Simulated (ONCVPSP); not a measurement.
**An ONCV potential for tellurium, from input to tests**

Task: generate the file, and judge it by its errors in other configurations, its logarithmic derivatives, its ghosts and its cutoff.

Program: ONCVPSP 4.0.1.1 (patched build). Reference atom: PBE, scalar-relativistic, spherical and spin-unpolarised. All values are calculated.

### 1 The atom and the settings

The settings as typed:

* element: tellurium (Te, Z = 52)
* type: optimised norm-conserving Vanderbilt (ONCV)
* frozen core: [Ar] 3d10
* valence charge: 24
* reference configuration: 4s2 4p6 4d10 5s2 5p4
* partial waves: 4s+5s: rc 1.35 bohr, ncon 5, nbas 9, qcut 6.3 1/bohr, 2 projectors; 4p+5p: rc 1.45 bohr, ncon 3, nbas 8, qcut 10.8 1/bohr, 2 projectors; 4d: rc 1.15 bohr, ncon 4, nbas 8, qcut 10.8 1/bohr, 2 projectors, debl 2.9 Ha
* local potential: polynomial inside 1.10 bohr (lpopt 4, dvloc0 6 Ha)
* core correction: not asked for

An earlier all-electron run gives the scale for the radii.

All-electron outer shells of the reference configuration (PBE, scalar-relativistic, ld1.x):

```
shell  level (eV)  outermost node (bohr)  outermost maximum (bohr)
   3p     -803.91                   0.13                      0.29
   3d     -560.05                      –                      0.24
   4s     -164.39                   0.38                      0.70
   4p     -114.41                   0.38                      0.74
   4d      -41.65                   0.36                      0.81
   5s      -15.11                   0.91                      1.80
   5p       -5.95                   1.00                      2.17
```

### 2 Generating the potential

Input file Te.dat:

```
# ATOM AND REFERENCE CONFIGURATION
# atsym  z   nc   nv     iexc    psfile
  Te 52.00    6    5        4      upf
#
#   n    l    f
    1    0    2.00
    2    0    2.00
    2    1    6.00
    3    0    2.00
    3    1    6.00
    3    2   10.00
    4    0    2.00
    4    1    6.00
    4    2   10.00
    5    0    2.00
    5    1    4.00
#
# PSEUDOPOTENTIAL AND OPTIMIZATION
# lmax
    2
#
#   l,   rc,      ep,       ncon, nbas, qcut
    0    1.35    0.00    5    9    6.30
    1    1.45    0.00    3    8   10.80
    2    1.15    0.00    4    8   10.80
#
# LOCAL POTENTIAL
# lloc, lpopt,  rc(5),   dvloc0
    4    4    1.10    6.00
#
# VANDERBILT-KLEINMAN-BYLANDER PROJECTORs
# l, nproj, debl
    0    2    0.40
    1    2    4.00
    2    2    2.90
#
# MODEL CORE CHARGE
# icmod, fcfact, rcfact
    0    0.00    0.00
#
# LOG DERIVATIVE ANALYSIS
# epsh1, epsh2, depsh
   -8.00    5.00    0.04
#
# OUTPUT GRID
# rlmax, drl
    6.00    0.01
#
# TEST CONFIGURATIONS
# ncnf
    4
# nvcnf
#   n    l    f
    5
    4    0    2.00
    4    1    6.00
    4    2   10.00
    5    0    2.00
    5    1    3.00
#
    5
    4    0    2.00
    4    1    6.00
    4    2   10.00
    5    0    2.00
    5    1    2.00
#
    5
    4    0    2.00
    4    1    6.00
    4    2   10.00
    5    0    2.00
    5    1    1.00
#
    5
    4    0    2.00
    4    1    6.00
    4    2   10.00
    5    0    2.00
    5    1    0.00
#
```

Launch:

```
oncvpsp.x < Te.dat > Te.out
```

Output in Te.out (without the consistency checks and plot data):

```text
ONCVPSP  (Optimized Norm-Conservinng Vanderbilt PSeudopotential)
scalar-relativistic version 4.0.1.1, modified

#   n    l    f        energy (Ha)
    1    0    2.00    -1.1623554E+03
    2    0    2.00    -1.7824669E+02
    2    1    6.00    -1.6000618E+02
    3    0    2.00    -3.5471808E+01
    3    1    6.00    -2.9543182E+01
    3    2   10.00    -2.0581524E+01
    4    0    2.00    -6.0411404E+00
    4    1    6.00    -4.2044566E+00
    4    2   10.00    -1.5307180E+00
    5    0    2.00    -5.5523108E-01
    5    1    4.00    -2.1877984E-01

Reference configufation results
  iterations    25
  all-electron total energy (Ha)   -6.79448158D+03

Begin loop to  construct optimized pseudo wave functions
and semi-local pseudopoentials for all angular momenta

Calculating optimized projector #   1

 for l=   0

    Fraction of norm inside rc  0.976001
    Optimizing pswf for qcut=   6.30 a_B^-1,  ecut=  19.86 Ha
    Residual kinetic energy error=  4.65D-03 Ha

    Energy error per electron        Cutoff
         Ha          eV             Ha
         0.01000     0.27211       11.57
         0.00100     0.02721       95.36
         0.00010     0.00272      124.45
         0.00001     0.00027      138.89

Calculating optimized projector #   2

 for l=   0

    Fraction of norm inside rc  0.124915
    Optimizing pswf for qcut=   6.30 a_B^-1,  ecut=  19.86 Ha
    Residual kinetic energy error=  4.88D-03 Ha

    Energy error per electron        Cutoff
         Ha          eV             Ha
         0.01000     0.27211       11.44
         0.00100     0.02721       45.35
         0.00010     0.00272      136.84
         0.00001     0.00027      160.86

Calculating optimized projector #   1

 for l=   1

    Fraction of norm inside rc  0.970847
    Optimizing pswf for qcut=  10.81 a_B^-1,  ecut=  58.46 Ha
    Residual kinetic energy error=  1.24D-08 Ha

    Energy error per electron        Cutoff
         Ha          eV             Ha
         0.01000     0.27211       22.84
         0.00100     0.02721       28.55
         0.00010     0.00272       33.51
         0.00001     0.00027       37.34

Calculating optimized projector #   2

 for l=   1

    Fraction of norm inside rc  0.074109
    Optimizing pswf for qcut=  10.81 a_B^-1,  ecut=  58.46 Ha
    Residual kinetic energy error=  1.39D-08 Ha

    Energy error per electron        Cutoff
         Ha          eV             Ha
         0.01000     0.27211       17.81
         0.00100     0.02721       23.51
         0.00010     0.00272       28.13
         0.00001     0.00027       32.77

   Wellstate for l =  2  n =  6
     eigenvalue =   1.3693
     asymptotic potential =   1.8693
     half-point radius =  4.1545

Calculating optimized projector #   1

 for l=   2

    Fraction of norm inside rc  0.725166
    Optimizing pswf for qcut=  10.79 a_B^-1,  ecut=  58.16 Ha
    Residual kinetic energy error=  5.80D-05 Ha

    Energy error per electron        Cutoff
         Ha          eV             Ha
         0.01000     0.27211       39.95
         0.00100     0.02721       48.70
         0.00010     0.00272       56.56
         0.00001     0.00027      136.57

Calculating optimized projector #   2

 for l=   2

    Fraction of norm inside rc  0.039726
    Optimizing pswf for qcut=  10.79 a_B^-1,  ecut=  58.16 Ha
    Residual kinetic energy error=  1.80D-05 Ha

    Energy error per electron        Cutoff
         Ha          eV             Ha
         0.01000     0.27211       32.43
         0.00100     0.02721       43.51
         0.00010     0.00272       52.44
         0.00001     0.00027       60.39

Construct Vanderbilt / Kleinmman-Bylander projectors

B matrix Hermiticity error, ll=   0
   1   2    1.2638E-03

  Orthonormal projector coefficients  4.7179E+00 -1.9110E+00

B matrix Hermiticity error, ll=   1
   1   2    6.3486E-04

  Orthonormal projector coefficients -3.8957E+00  5.7593E-01

B matrix Hermiticity error, ll=   2
   1   2   -4.0013E-04

  Orthonormal projector coefficients -8.9499E+00 -2.5975E+00

Pseudoatom total energy -268.881645

Diagnostic tests using Vanderbilt-Kleinman-Bylander pseudopotentials
  1 or more projectors used as specified by nproj input data

   l    rcore       rmatch      e in        delta e   norm test  slope test

   0   1.3557027   1.3968647  -6.0411404   0.0000107   1.0003889   1.0003554
   0   1.3557027   1.3968647  -0.5552311   0.0000101   1.0000508   1.0000373

   1   1.4565997   1.5008252  -4.2044566   0.0000202   1.0002994   1.0002890
   1   1.4565997   1.5008252  -0.2187798   0.0000126   1.0000621   1.0000377

   2   1.1535036   1.1885265  -1.5307180  -0.0000348   1.0002156   1.0002429
   2   1.1535036   1.1885265   1.3692820  -0.0000171   1.0005278   1.0005278

 Testing for bound ghosts
   n   l    E NL Schr. Eq   E Basis Diag.   E Cutoff

   1   0       -6.041130       -6.041129    191.36
   2   0       -0.555221       -0.524606    191.36

   2   1       -4.204436       -4.204434    143.92
   3   1       -0.218767       -0.156532    143.92

   3   2       -1.530753       -1.529970    259.18

 Testing for highly-localized positive-energy ghosts
       l    <radius>/rc     E Basis Diag.   E Cutoff

Test configuration 0

   n   l     f        eae           eps        diff
   1   0  2.0000-1162.35542702
   2   0  2.0000 -178.24669001
   2   1  6.0000 -160.00617970
   3   0  2.0000  -35.47180848
   3   1  6.0000  -29.54318162
   3   2 10.0000  -20.58152409
   4   0  2.0000   -6.04114043   -6.04112974    1.07D-05
   4   1  6.0000   -4.20445660   -4.20443642    2.02D-05
   4   2 10.0000   -1.53071796   -1.53075277   -3.48D-05
   5   0  2.0000   -0.55523108   -0.55522101    1.01D-05
   5   1  4.0000   -0.21877984   -0.21876720    1.26D-05

    Total energies and differences
      AE_ref= -6.79448158D+03  AE_tst= -6.79448158D+03  dif=  0.00D+00
      PS_ref= -2.68881645D+02  PS_tst= -2.68881645D+02  dif= -1.48D-12
      PSP excitation error=  1.48D-12

Test configuration 1

   n   l     f        eae           eps        diff
   1   0  2.0000-1162.69189848
   2   0  2.0000 -178.58157394
   2   1  6.0000 -160.34125294
   3   0  2.0000  -35.80595409
   3   1  6.0000  -29.87734254
   3   2 10.0000  -20.91568308
   4   0  2.0000   -6.37386034   -6.37405510   -1.95D-04
   4   1  6.0000   -4.53702394   -4.53703532   -1.14D-05
   4   2 10.0000   -1.86233163   -1.86234110   -9.47D-06
   5   0  2.0000   -0.86152193   -0.86152328   -1.35D-06
   5   1  3.0000   -0.50283714   -0.50281683    2.03D-05

    Total energies and differences
      AE_ref= -6.79448158D+03  AE_tst= -6.79412405D+03  dif=  3.58D-01
      PS_ref= -2.68881645D+02  PS_tst= -2.68524037D+02  dif=  3.58D-01
      PSP excitation error= -7.63D-05

Test configuration 2

   n   l     f        eae           eps        diff
   1   0  2.0000-1163.08063762
   2   0  2.0000 -178.96723614
   2   1  6.0000 -160.72726474
   3   0  2.0000  -36.19016583
   3   1  6.0000  -30.26158127
   3   2 10.0000  -21.29992836
   4   0  2.0000   -6.75512185   -6.75578676   -6.65D-04
   4   1  6.0000   -4.91791573   -4.91802968   -1.14D-04
   4   2 10.0000   -2.24124864   -2.24121040    3.82D-05
   5   0  2.0000   -1.20225398   -1.20229203   -3.81D-05
   5   1  2.0000   -0.81967105   -0.81964444    2.66D-05

    Total energies and differences
      AE_ref= -6.79448158D+03  AE_tst= -6.79346532D+03  dif=  1.02D+00
      PS_ref= -2.68881645D+02  PS_tst= -2.67865156D+02  dif=  1.02D+00
      PSP excitation error= -2.25D-04

Test configuration 3

   n   l     f        eae           eps        diff
   1   0  2.0000-1163.51337061
   2   0  2.0000 -179.39520717
   2   1  6.0000 -161.15576470
   3   0  2.0000  -36.61586663
   3   1  6.0000  -30.68732196
   3   2 10.0000  -21.72568818
   4   0  2.0000   -7.17609758   -7.17754487   -1.45D-03
   4   1  6.0000   -5.33824560   -5.33855137   -3.06D-04
   4   2 10.0000   -2.65840698   -2.65829978    1.07D-04
   5   0  2.0000   -1.56894548   -1.56906039   -1.15D-04
   5   1  1.0000   -1.16154976   -1.16152404    2.57D-05

    Total energies and differences
      AE_ref= -6.79448158D+03  AE_tst= -6.79247682D+03  dif=  2.00D+00
      PS_ref= -2.68881645D+02  PS_tst= -2.66876427D+02  dif=  2.01D+00
      PSP excitation error= -4.59D-04

Test configuration 4

   n   l     f        eae           eps        diff
   1   0  2.0000-1163.98523178
   2   0  2.0000 -179.86045214
   2   1  6.0000 -161.62173375
   3   0  2.0000  -37.07794824
   3   1  6.0000  -31.14945733
   3   2 10.0000  -22.18785613
   4   0  2.0000   -7.63149325   -7.63407293   -2.58D-03
   4   1  6.0000   -5.79264661   -5.79325058   -6.04D-04
   4   2 10.0000   -3.10824576   -3.10805380    1.92D-04
   5   0  2.0000   -1.95649499   -1.95674589   -2.51D-04

    Total energies and differences
      AE_ref= -6.79448158D+03  AE_tst= -6.79113606D+03  dif=  3.35D+00
      PS_ref= -2.68881645D+02  PS_tst= -2.65535330D+02  dif=  3.35D+00
      PSP excitation error= -7.95D-04
```

Wall time 4 s (1 thread of Neoverse-V2, shared host).

All-electron and pseudo partial waves u(r) = r·R(r), from the program's wave files:

| r (bohr) | 4d AE | 4d PS |
| --- | --- | --- |
| 0.072 | -0.2065 | 0.0043 |
| 0.145 | -0.5368 | 0.0335 |
| 0.217 | -0.5740 | 0.1046 |
| 0.290 | -0.3493 | 0.2253 |
| 0.362 | -0.0111 | 0.3846 |
| 0.435 | 0.3386 | 0.5683 |
| 0.507 | 0.6318 | 0.7481 |
| 0.580 | 0.8550 | 0.9067 |
| 0.652 | 1.0003 | 1.0238 |
| 0.725 | 1.0818 | 1.0951 |
| 0.798 | 1.1104 | 1.1196 |
| 0.870 | 1.1001 | 1.1058 |
| 0.942 | 1.0631 | 1.0655 |
| 1.015 | 1.0077 | 1.0081 |
| 1.088 | 0.9417 | 0.9415 |
| 1.160 | 0.8714 | 0.8712 |
| 1.232 | 0.7996 | 0.7994 |
| 1.305 | 0.7280 | 0.7278 |
| 1.378 | 0.6592 | 0.6590 |
| 1.450 | 0.5951 | 0.5950 |
| 1.522 | 0.5355 | 0.5354 |
| 1.595 | 0.4798 | 0.4797 |
| 1.668 | 0.4288 | 0.4287 |
| 1.740 | 0.3831 | 0.3830 |
| 1.812 | 0.3417 | 0.3417 |
| 1.885 | 0.3039 | 0.3039 |

### 3 Transferability, from the output's test configurations

The tests as a table, with energies relative to 4s2 4p6 4d10 5s2 5p4.

```csv
valence configuration,charge,ΔE all-electron (eV),error AE − PS (meV)
4s2 4p6 4d10 5s2 5p3,+1,9.729,-2.1
4s2 4p6 4d10 5s2 5p2,+2,27.654,-6.1
4s2 4p6 4d10 5s2 5p1,+3,54.552,-12
4s2 4p6 4d10 5s2 5p0,+4,91.036,-22
```

### 4 Does it scatter like the atom?

Taken from the files of the generation run. The phase is arctan(r·R′/R) of the radial function R, unwrapped, with energies in Ha. A pole is an energy at which the radial function vanishes at the test radius. The pseudo phase is shifted by a multiple of π to meet the all-electron one at the reference energy. Levels narrower than the energy grid can be missing from the poles. The last column is the largest difference on the grid between −0.5 and +0.5 Ha.

| channel | radius (bohr) | reference (Ha) | poles AE | poles PS | window around the reference with phases within 0.05 rad (Ha) | largest difference near zero (rad) |
| --- | --- | --- | --- | --- | --- | --- |
| s | 1.37 | -0.56 | -5.65 | -5.65 | the whole range | 0.001 |
| p | 1.47 | -0.22 | -3.85 | -3.85 | the whole range | 0.000 |
| d | 1.17 | -1.53 | 0.83 | 0.83 | the whole range | 0.000 |

Phases (rad) along the scan:

| E (Ha) | s AE | s PS | d AE | d PS |
| --- | --- | --- | --- | --- |
| -7.96 | 1.185 | 1.184 | 1.232 | 1.232 |
| -7.24 | 1.007 | 1.006 | 1.197 | 1.197 |
| -6.52 | -0.311 | -0.311 | 1.150 | 1.150 |
| -5.80 | -1.514 | -1.515 | 1.084 | 1.084 |
| -5.08 | -1.693 | -1.693 | 0.982 | 0.982 |
| -4.36 | -1.778 | -1.779 | 0.806 | 0.806 |
| -3.64 | -1.847 | -1.847 | 0.462 | 0.462 |
| -2.92 | -1.921 | -1.921 | -0.183 | -0.183 |
| -2.20 | -2.017 | -2.017 | -0.834 | -0.834 |
| -1.48 | -2.161 | -2.162 | -1.185 | -1.185 |
| -0.76 | -2.414 | -2.414 | -1.368 | -1.368 |
| -0.04 | -2.885 | -2.885 | -1.479 | -1.479 |
| 0.68 | -3.539 | -3.541 | -1.557 | -1.557 |
| 1.40 | -4.011 | -4.014 | -1.619 | -1.619 |
| 2.12 | -4.261 | -4.265 | -1.674 | -1.674 |
| 2.84 | -4.402 | -4.407 | -1.728 | -1.728 |
| 3.56 | -4.491 | -4.496 | -1.788 | -1.788 |
| 4.28 | -4.552 | -4.558 | -1.860 | -1.859 |
| 5.00 | -4.597 | -4.605 | -1.956 | -1.956 |

### 5 Convergence and ghost test

Read off the output, the cutoffs (Ha) at which the residual kinetic energy of the hardest occupied pseudo-wave falls to 1 and 0.1 mHa per electron: 95 Ha and 137 Ha.

The program's own ghost test: no bound ghost flagged; no localised positive-energy state flagged.

Cutoff (Ha) at which the first wave of each channel reaches a given error (Ha per electron):

| error | s | p | d |
| --- | --- | --- | --- |
| 1.0e-02 | 11.6 | 22.8 | 39.9 |
| 3.2e-03 | 30.4 | 25.9 | 44.6 |
| 1.0e-03 | 95.4 | 28.6 | 48.7 |
| 3.2e-04 | 114.6 | 31.1 | 52.5 |
| 1.0e-04 | 124.4 | 33.5 | 56.6 |
| 3.2e-05 | 132.1 | 35.6 | 71.0 |
| 1.0e-05 | 138.9 | 37.3 | 136.6 |

### 6 What came out

| quantity | value |
| --- | --- |
| cutoffs for 1 and 0.1 mHa per electron, occupied waves | 95 Ha and 137 Ha |
| bound ghosts | none found |
| GHOST(+) flags | none at low energy |
| largest test error (AE − PS) | -22 meV, for 4s2 4p6 4d10 5s2 5p0 |
| largest phase difference near zero energy, channels read | 0.001 rad |

**Reading.** By total energies transferability is good: the largest error is 22 meV on 91.0 eV, for 4s2 4p6 4d10 5s2 5p0. By its cutoff, 95 Ha for the looser tolerance, it is very hard. At the looser tolerance the 4s wave is the slowest; 4d needs 49 Ha. The program's ghost test flags no bound state. Near zero energy the phases of the channels with partial waves agree within 0.001 rad.
